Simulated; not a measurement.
**CsRh2: from a guess to a relaxed structure**

Where does this trial cell of CsRh2 go when cell and atoms are let free?

Computed with an electronic-structure code (DFT PBE, scalar-relativistic, plane waves, PAW, unless a step's input says otherwise).

**1. The starting structure**

Symmetry: Cmmm, No. 65, orthorhombic system. Conventional cell: a = 6.565 Å, b = 7.490 Å, c = 3.351 Å, α = 90.00°, β = 90.00°, γ = 90.00°. Around Cs (site symmetry mmm) lie 4 Rh at 2.49 Å. Rh (site symmetry 2/m) has 2 Cs at 2.49 Å in its first shell of neighbours.

As a file:

```
CELL_PARAMETERS angstrom
3.28271 -3.74490 0.00000
3.28271 3.74490 0.00000
0.00000 0.00000 3.35109
ATOMIC_POSITIONS crystal
Cs 0.50000 0.50000 0.00000
Rh 0.00000 0.50000 0.00000
Rh 0.50000 0.00000 0.00000
```

The cell is invented: random cell by space group and Wyckoff sites (Cmmm, No. 65). Lengths come from tabulated atomic sizes and are only a guess.

**2. A first look at the guess**

Contents of input.yaml:

```yaml
crystal:
  lattice:
    - [3.28270617, -3.74490444, 0.0]
    - [3.28270617, 3.74490444, 0.0]
    - [0.0, 0.0, 3.3510947]
  atoms:
    - { symbol: Cs, position: [0.5, 0.5, 0.0] }
    - { symbol: Rh, position: [0.0, 0.5, 0.0] }
    - { symbol: Rh, position: [0.5, 0.0, 0.0] }
basis:
  ecutwfc: 420
kpoints:
  mp_grid: { grid: [4, 4, 6] }
hamiltonian:
  xc: pbe
scf:
  occupations: { method: gaussian, width: 0.1 }
  lower_state_search: "off"
output:
  forces: true
  stress: true
  eigenvalues: true
```

Launch:

```console
$ dft run input.yaml --threads 1 --pin off --max-ram 2560MiB --backend cpu --events-out ev --progress --plain --runs-dir out
```

The log of the run (excerpt; [...] marks lines left out):

```text
Warning: RAYON_NUM_THREADS=1 ignored (pool sized by the plan → 1); use --threads N
[...]
Pseudopotentials: kind: paw
Pseudopotential: Cs, paw, valence charge 9, recommended cutoff 420 eV (normal), Cs.paw
Pseudopotential: Rh, paw, valence charge 17, recommended cutoff 420 eV (normal), Rh.paw
Functional definition: PBE
[...]
Crystal: 3 atoms, lattice volume = 82.393 Å³
Basis set: ecut = 420 eV, 1609 PW (Γ), exchange–correlation on 72×72×48 points (8 copies of the dense FFT grid, shifted against one another)
Bands: 26, of which v1, the nominal top of the filled ones, is band 22 counted from 1 (21 counted from 0)
Symmetry: 8 space group operations
Space group: Cmmm (ITA 65), of the structure as read, at distance tolerance 4.4e-5 Å
[...]
SCF iter   9: F=-18470.083420 eV  HF=-18470.083420 eV  |F-HF|=8.55e-9  |Δ(HF+E_count)|=   9.54e-8  Δρ=6.70e-6  dr2=2.44e-8  ethr=2.33e-10  ⟨swp⟩=6.0  Hψ=3020  notcnv=0
[...]
SCF converged after 9 iterations
Free energy (F): -18470.083420 eV
[...]
E sigma→0 (E₀):  -18470.068832 eV
Entropy (-TS):   -0.029177 eV (-9.726 meV/atom)
Fermi energy:    9.803429 eV
[...]
--- Forces (eV/Å), atoms counted from 1 ---
  atom   1  Cs     0.00000000     0.00000000     0.00000000
  atom   2  Rh     0.00000000     0.00000000     0.00000000
  atom   3  Rh     0.00000000     0.00000000     0.00000000
[...]
--- Stress (GPa, compression-positive) ---
       -0.068775       0.000000       0.000000
        0.000000       9.038797       0.000000
        0.000000       0.000000      -3.758894
  P = ⅓ Tr σ = 1.7370 GPa (17.370 kbar)
--- Band table (eV; the first three rows and the last of 28) ---
[... band rows left out ...]
[...]
```

It took 2.9 s on 1 thread of Intel Xeon Platinum 8375C at 2.90GHz (Ice Lake), shared host; peak memory 0.39 GiB.

The probe gives pressure 1.7 GPa, largest force 0.00 eV/Å, gap on this mesh none (metal). A cheap, loose relaxation comes first.

(Part 1 of 3 ends here.)
